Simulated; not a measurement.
# CdTe: response at fixed volumes, part 2 of 2

Aim: for CdTe, find the volume at zero pressure and compute its response at set volumes.

DFT r2SCAN+D3(BJ), scalar-relativistic, plane waves, PAW. The cell was made up by rule, so the compound may not exist in this form.

### Step 9. Phonons at Γ at 0.950 V0

input.yaml reads:

```yaml
crystal:
  lattice:
    - [3.6996, 0.0, 0.0]
    - [0.0, 3.6996, 0.0]
    - [0.0, 0.0, 3.6996]
  atoms:
    - { symbol: Cd, position: [0.0, 0.0, 0.0] }
    - { symbol: Te, position: [0.5, 0.5, 0.5] }
basis:
  ecutwfc: 500
kpoints:
  mp_grid: { grid: [12, 12, 12] }
hamiltonian:
  xc: r2scan
  dispersion: d3bj
scf:
  occupations: { method: fermi_dirac, width: 0.15 }
output:
  eigenvalues: true
phonons:
  method: dfpt
  eigenvectors: true
```

Run with:

```console
$ dft run input.yaml --threads 1 --pin off --max-ram 2560MiB --backend cpu --events-out ev --progress --plain --runs-dir out
```

The log of the run:

```text
Warning: the engine holds no damping parameters fitted to this dispersion correction and functional, so the run takes those fitted to r2scan beside the three-body term, which d3bj leaves out (hamiltonian.dispersion, under Limitations)
Warning: RAYON_NUM_THREADS=1 ignored (pool sized by the plan → 1); use --threads N
Engine: dft, aarch64-unknown-linux-gnu
Pseudopotentials: kind: paw
Pseudopotential: Cd, paw, valence charge 20, recommended cutoff 500 eV (meta_gga), Cd.paw
Pseudopotential: Te, paw, valence charge 16, recommended cutoff 500 eV (meta_gga), Te.paw
Functional definition: r2SCAN
  parameter k0 = 0.174
  parameter k1 = 0.065
  parameter a1 = 4.9479
  exchange = r2scan_x(k0 = k0, k1 = k1, a1 = a1)
  correlation = r2scan_c
Crystal: 2 atoms, lattice volume = 50.637 Å³
Basis set: ecut = 500 eV, 1309 PW (Γ), exchange–correlation on 135×135×135 points (125 copies of the dense FFT grid, shifted against one another)
Bands: 22, of which v1, the nominal top of the filled ones, is band 18 counted from 1 (17 counted from 0)
Symmetry: 48 space group operations
k-points: 196 of 1728 (irreducible under 8 space group operations, time reversal used)
Non-local potential: Cd, projectors of the file, l = 0: 3, l = 1: 2, l = 2: 2, l = 3: 1
Non-local potential: Te, projectors of the file, l = 0: 2, l = 1: 2, l = 2: 2, l = 3: 2
PAW form: soft (Blöchl's): semilocal exchange-correlation on the pseudo side does not see the compensation charge
PAW frozen core: Cd, regenerated for the run's functional (the file was generated under x = pbe(κ = 0.804, μ = 0.2195149727645171), c = pbe(β = 0.06672455060314922))
PAW frozen core: Te, regenerated for the run's functional (the file was generated under x = pbe(κ = 0.804, μ = 0.2195149727645171), c = pbe(β = 0.06672455060314922))
PAW one-centre angular grid: Cd, 590 points (default); XC on 160 Gauss nodes
PAW one-centre angular grid: Te, 590 points (default); XC on 160 Gauss nodes
Initial density: superposition of atomic densities (neutral atoms: chi_scale 0, normalization atom), corrected by the library's trained network
Initial wavefunctions: pseudopotential atomic-orbital guess
Functional: x = r2scan, c = r2scan; τ floored in thin density (d = 2e-4 eV/Å³)
SCF iter   1: F=—  HF=-15263.323803 eV  |F-HF|=—  |Δ(HF+E_count)|=         —  Δρ=5.97e-3  dr2=1.85e-2  dr2_τ=8.28e-3  ethr=1.77e-3  ⟨swp⟩=6.2  Hψ=41719  notcnv=0  defer=166
automatic band count: the SCF goes on with 26 bands, as 22 were too few: the levels above may hold too much charge
preconditioner: auto → Kerker (q_TF=auto, 2.577 Å⁻¹)  [metal: Δε(μ)=0.032 eV  Ē_g=15.448 eV  σ=0.150 eV  W_gap=0.05  n_scr=18 (ndim 8)  ℏωp=22.1 eV  f_vac=0.000  D(μ)=1.36/eV (n_scr^D=6)]
SCF iter   2: F=—  HF=-15263.338747 eV  |F-HF|=—  |Δ(HF+E_count)|=   1.49e-2  Δρ=4.17e-3  dr2=1.14e-2  dr2_τ=4.12e-4  ethr=5.14e-5  ⟨swp⟩=2.0  Hψ=8546  notcnv=0  defer=206
SCF iter   3: F=—  HF=-15263.339024 eV  |F-HF|=—  |Δ(HF+E_count)|=   2.77e-4  Δρ=6.30e-4  dr2=2.93e-4  dr2_τ=2.03e-5  ethr=3.16e-5  ⟨swp⟩=2.0  Hψ=6448  notcnv=0  defer=206
SCF iter   4: F=—  HF=-15263.339358 eV  |F-HF|=—  |Δ(HF+E_count)|=   3.34e-4  Δρ=3.16e-4  dr2=5.06e-5  dr2_τ=1.59e-6  ethr=8.13e-7  ⟨swp⟩=2.0  Hψ=6513  notcnv=0  defer=206
SCF iter   5: F=—  HF=-15263.339412 eV  |F-HF|=—  |Δ(HF+E_count)|=   5.41e-5  Δρ=1.18e-4  dr2=8.39e-6  dr2_τ=1.33e-7  ethr=1.41e-7  ⟨swp⟩=2.0  Hψ=6538  notcnv=0  defer=206
SCF iter   6: F=—  HF=-15263.339413 eV  |F-HF|=—  |Δ(HF+E_count)|=   1.32e-6  Δρ=4.40e-5  dr2=1.48e-6  dr2_τ=1.52e-8  ethr=2.33e-8  ⟨swp⟩=2.0  Hψ=6498  notcnv=0  defer=206
SCF iter   7: F=—  HF=-15263.339405 eV  |F-HF|=—  |Δ(HF+E_count)|=   8.58e-6  Δρ=7.32e-6  dr2=2.74e-8  dr2_τ=4.11e-10  ethr=4.11e-9  ⟨swp⟩=2.0  Hψ=6516  notcnv=0  defer=206
SCF iter   8: F=—  HF=-15263.339405 eV  |F-HF|=—  |Δ(HF+E_count)|=   3.83e-8  Δρ=2.34e-6  dr2=2.84e-9  dr2_τ=7.63e-11  ethr=7.62e-11  ⟨swp⟩=2.0  Hψ=7549  notcnv=0  defer=206
SCF iter   9: F=—  HF=-15263.339405 eV  |F-HF|=—  |Δ(HF+E_count)|=   3.31e-9  Δρ=1.26e-6  dr2=7.72e-10  dr2_τ=2.79e-11  ethr=7.89e-12  ⟨swp⟩=2.0  Hψ=6497  notcnv=0  defer=206
SCF iter  10: F=—  HF=-15263.339405 eV  |F-HF|=—  |Δ(HF+E_count)|=  2.55e-10  Δρ=3.00e-7  dr2=5.82e-11  dr2_τ=1.76e-12  ethr=2.14e-12  ⟨swp⟩=2.0  Hψ=6525  notcnv=0  defer=206
SCF iter  11: F=-15263.339405 eV  HF=-15263.339405 eV  |F-HF|=3.64e-12  |Δ(HF+E_count)|=  6.91e-11  Δρ=4.90e-8  dr2=1.15e-12  dr2_τ=8.11e-14  ethr=1.00e-12  ⟨swp⟩=10.9  Hψ=27706  notcnv=0
the search or the solves at the SCF's close seem to have found levels that the self-consistency loop had missed (the run counts 3). By its estimate they hold under 1e-12 electrons; where the run keeps them, the occupations were computed again with them
SCF 1 converged in 11 iterations: F = -15263.339405 eV  dr2 = 1.15e-12
DFPT response loops at Γ: preconditioner auto → Kerker (q_TF=auto, 2.577 Å⁻¹) (partly filled bands, converged f_vac=0.000); β = 1.00, the filter's whole step (`scf.mixing.beta` (0.50) is not read by the response loops under this deck's `scf.mixing.preconditioner`; to damp them name `kerker` or `kerker_dos`, under which they read `scf.mixing.beta`, and type it under 1.00, their step now; both keys bind the ground state too); Broyden in place of MSR1
SCF converged after 11 iterations
Free energy (F): -15263.339405 eV
Harris-Foulkes:  -15263.339405 eV  (|F-HF|=3.64e-12)
Internal energy: -15263.241745 eV  (E = F + TS)
E sigma→0 (E₀):  -15263.290575 eV
Entropy (-TS):   -0.097660 eV (-48.830 meV/atom)
Fermi energy:    12.283851 eV
--- Per-component energies (eV) ---
  E_band       = -670.586742
  E_kinetic    = 687.226930
  E_local      = -4157.489045  (includes V_loc(G=0)·N_el)
  E_nonlocal   = -275.909515
  E_hartree    = 2181.282936
  E_xc         = -283.811589
  E_vxc        = -357.788418  (∫ρ·V_xc dr)
  E_paw        = -8792.770584  (= ΣΔE_a)
  E_vpaw       = -953.204168  (= ΣTr[D̂ρ^β])
  E_aug_tail   = -0.000033  (compensation charges beyond the density's cutoff)
  E_vtau       = 24.011608  (kinetic-family band-sum trace: ∫τ·v_τ [+ j·A + Jᵃ·Aᵃ] dr)
  E_ewald      = -4621.046464
  E_disp       = -0.444465  (pairwise vdW)
  E_core_change = -0.279915  (= ΣΔE_core)
  E_smearing   = -0.097660  (= −TS)
  E_closure    = 0.000000  (closes the sum)
  Σ components = -15263.339405   (vs F -15263.339405, Δ=0.00e0)
--- Band table (eV; the first three rows and the last of 196) ---
  k-point 0: bands = ["-93.3290", "-53.4830", "-53.4830", "-53.4830", "-25.3688", "-25.3688", "-25.3594", "-25.3594", "-25.3594", "-0.8109", "3.0598", "3.0598", "3.3602", "3.3602", "3.3602", "11.1005", "11.1005", "11.1005", "11.7365", "17.5316", "17.5316", "22.8399", "22.8399", "22.8399", "26.1746", "26.1746"]
  k-point 1: bands = ["-93.3290", "-53.4831", "-53.4830", "-53.4830", "-25.3688", "-25.3680", "-25.3596", "-25.3596", "-25.3594", "-0.7518", "3.0620", "3.0727", "3.3480", "3.3480", "3.3608", "10.1375", "11.1805", "11.1805", "12.4927", "17.5739", "17.9275", "22.3553", "22.3553", "22.3928", "25.5288", "25.5928"]
  k-point 2: bands = ["-93.3290", "-53.4834", "-53.4830", "-53.4830", "-25.3688", "-25.3658", "-25.3602", "-25.3602", "-25.3594", "-0.5806", "3.0679", "3.1066", "3.3150", "3.3150", "3.3626", "8.8729", "11.4105", "11.4105", "13.2459", "17.6980", "18.8835", "21.2712", "21.2712", "21.5329", "24.4111", "25.6254"]
  k-point 195: bands = ["-93.3289", "-53.4844", "-53.4844", "-53.4844", "-25.3654", "-25.3654", "-25.3654", "-25.3501", "-25.3501", "2.1930", "2.9077", "2.9077", "2.9077", "3.5031", "3.5031", "9.7302", "9.7302", "9.7302", "13.0026", "13.2482", "13.2482", "13.2482", "30.1839", "30.1839", "30.1839", "31.6683"]
--- Phonons (Γ-DFPT): 2 representative perturbations + reference, on 196 of 1728 k-points (Σ response iterations 15) ---
  k mesh reduced under 8 symmetry operations, with k and −k counted as one. Each operation leaves every solved perturbation unchanged. A smaller set is not considered because the functional reads the kinetic-energy density
  ASR residual: 2.147e-4 → 0.000e0 eV/Å²; symmetrization residual: 3.804e-5 eV/Å²
  pairwise dispersion correction: d3bj (s6 = 1.0, s8 = 0.78981345, a1 = 0.49484001, a2_bohr = 5.73083694), with the weights of each atom's references fixed at the reference crystal's, and the forces and stress that the weights' published response gives there kept as a pressure on the atom's counted neighbours (hamiltonian.dispersion)
  ASR residual per site (eV/Å²): 1.23e-4 2.15e-4
  Γ frequencies (cm⁻¹): 0.00 0.00 0.00 60.21 60.21 60.21
  non-analytic LO–TO correction: not included (Born effective charges unavailable; polar crystals: no LO–TO splitting at Γ)
```

Run time: 8.2 min. Hardware: 1 thread of Arm Neoverse N1, shared host; peak memory 1.4 GiB.

The optical modes at Γ, the three translations left out (i: imaginary):

| cm⁻¹ | THz | modes |
| --- | --- | --- |
| 60 | 1.81 | 3 |

Displacements in the lowest optical mode (60 cm⁻¹), eigenvector over the root of the mass, scaled so that the longest move is 1. It is one member of a degenerate level, so its direction within the level is arbitrary.

| atom | x | y | z |
| --- | --- | --- | --- |
| Cd1 | 0.00 | 0.00 | 1.00 |
| Te2 | 0.00 | 0.00 | -0.88 |

### Step 10. Elastic constants at 0.950 V0

Edit input.yaml of step 9 so:

```diff
@@ -18,5 +18,7 @@
 output:
+  forces: true
+  stress: true
   eigenvalues: true
-phonons:
-  method: dfpt
-  eigenvectors: true
+elastic:
+  mode: relaxed_ion
+  amplitude: 0.005
```

Run with:

```console
$ dft run input.yaml --threads 1 --pin off --max-ram 2560MiB --backend cpu --events-out ev --progress --plain --runs-dir out
```

The log of the run (excerpt; [...] marks lines left out):

```text
Warning: the engine holds no damping parameters fitted to this dispersion correction and functional, so the run takes those fitted to r2scan beside the three-body term, which d3bj leaves out (hamiltonian.dispersion, under Limitations)
Warning: RAYON_NUM_THREADS=1 ignored (pool sized by the plan → 1); use --threads N
band count auto-derived: 23 (N_el = 36.0; filled up to band 18; 22 by the electrons, moments and atoms)
[...]
[... 4 set-up lines as earlier in the session ...]
[...]
Crystal: 2 atoms, lattice volume = 50.637 Å³
Basis set: ecut = 500 eV, 1309 PW (Γ), exchange–correlation on 120×120×120 points (64 copies of the dense FFT grid, shifted against one another)
Bands: 23, of which v1, the nominal top of the filled ones, is band 18 counted from 1 (17 counted from 0)
[... 1 set-up line as earlier in the session ...]
[...]
    -5.000e-3      -2.1580      -15263.3362364       5   77341   1328   relax 0 steps, max|allowed force component| 1.85e-29 eV/Å
     5.000e-3      -1.5600      -15263.3421104       5   73502   1332   relax 0 steps, max|allowed force component| 0.00e0 eV/Å
     1.000e-2      -1.2661      -15263.3443411      10   90552   1332   relax 0 steps, max|allowed force component| 1.89e-29 eV/Å
  strain η (Voigt 23):  stress-route row diagonal C_44 = -7.47 GPa, energy-path curvature d²(F+E_count+ΔE)/dδ²/Ω₀ = -6.53 GPa
    cells at ±δ against ±2δ: C44 -7.47 and -7.48 GPa, apart by 0.10 % of the column's largest entry
         δ    σ_23 (GPa)             F (eV)   n_scf  n_hpsi   n_pw
    -1.000e-2       0.0748      -15263.3395121      10  150270   1328   relax 0 steps, max|allowed force component| 7.10e-30 eV/Å
    -5.000e-3       0.0374      -15263.3394341       5  122012   1328   relax 0 steps, max|allowed force component| 6.31e-30 eV/Å
     5.000e-3      -0.0374      -15263.3394341       5  118191   1328   relax 0 steps, max|allowed force component| 3.16e-30 eV/Å
     1.000e-2      -0.0748      -15263.3395121       9  128420   1328   relax 0 steps, max|allowed force component| 2.96e-30 eV/Å
```

Wall time 9.4 min (1 thread of Arm Neoverse N1, shared host); peak memory 0.8 GiB.

The cell stands under 1.9 GPa, so these are stress–strain coefficients at that pressure.

### Step 11. The volumes side by side

Pressures: 1.9, -0.9 GPa. Modes by rank, without the LO field; the k mesh follows the cell.

|  | 0.950 V0 | 1.000 V0 |
| --- | --- | --- |
| volume (Å³/atom) | 25.32 | 26.65 |
| gap on the mesh (eV) | 0.00 | 0.00 |
| mode 1 (cm⁻¹) | 60 | 38 |
| C11 (GPa) | 60 | 45 |
| C12 (GPa) | 62 | 49 |
| C44 (GPa) | -7 | -12 |
| B, Voigt (GPa) | 61 | 48 |

### Step 12. What came out

What follows sums up all 2 parts.

```
                                            quantity                     value
reference volume V0, last point of the coarse search  26.65 Å³/atom at 0.0 GPa
                           pressure, gap at 1.000 V0    -0.9 GPa, none (metal)
                      optical modes at Γ at 1.000 V0                   38 cm⁻¹
             C11, C12, C44 (relaxed-ion at 1.000 V0)           45, 49, -12 GPa
                           pressure, gap at 0.950 V0     1.9 GPa, none (metal)
                      optical modes at Γ at 0.950 V0                   60 cm⁻¹
             C11, C12, C44 (relaxed-ion at 0.950 V0)            60, 62, -7 GPa
```

**Reading.** No zone-centre mode at 1.000 V0 is imaginary. That tests stability at Γ alone. A negative eigenvalue (-11.8 GPa) of the relaxed-ion tensor at 1.000 V0 marks a strain that the crystal does not resist. All optical modes at Γ at 0.950 V0 are real. The relaxed-ion tensor at 0.950 V0 has an eigenvalue of -7.5 GPa, so some strain lowers the energy: the cell is mechanically unstable. From the smallest to the largest volume the highest mode goes from 60 to 38 cm⁻¹ and the lowest from 60 to 38 cm⁻¹. The runs treat Te without spin-orbit coupling. For a metal these values are sensitive to the k mesh.
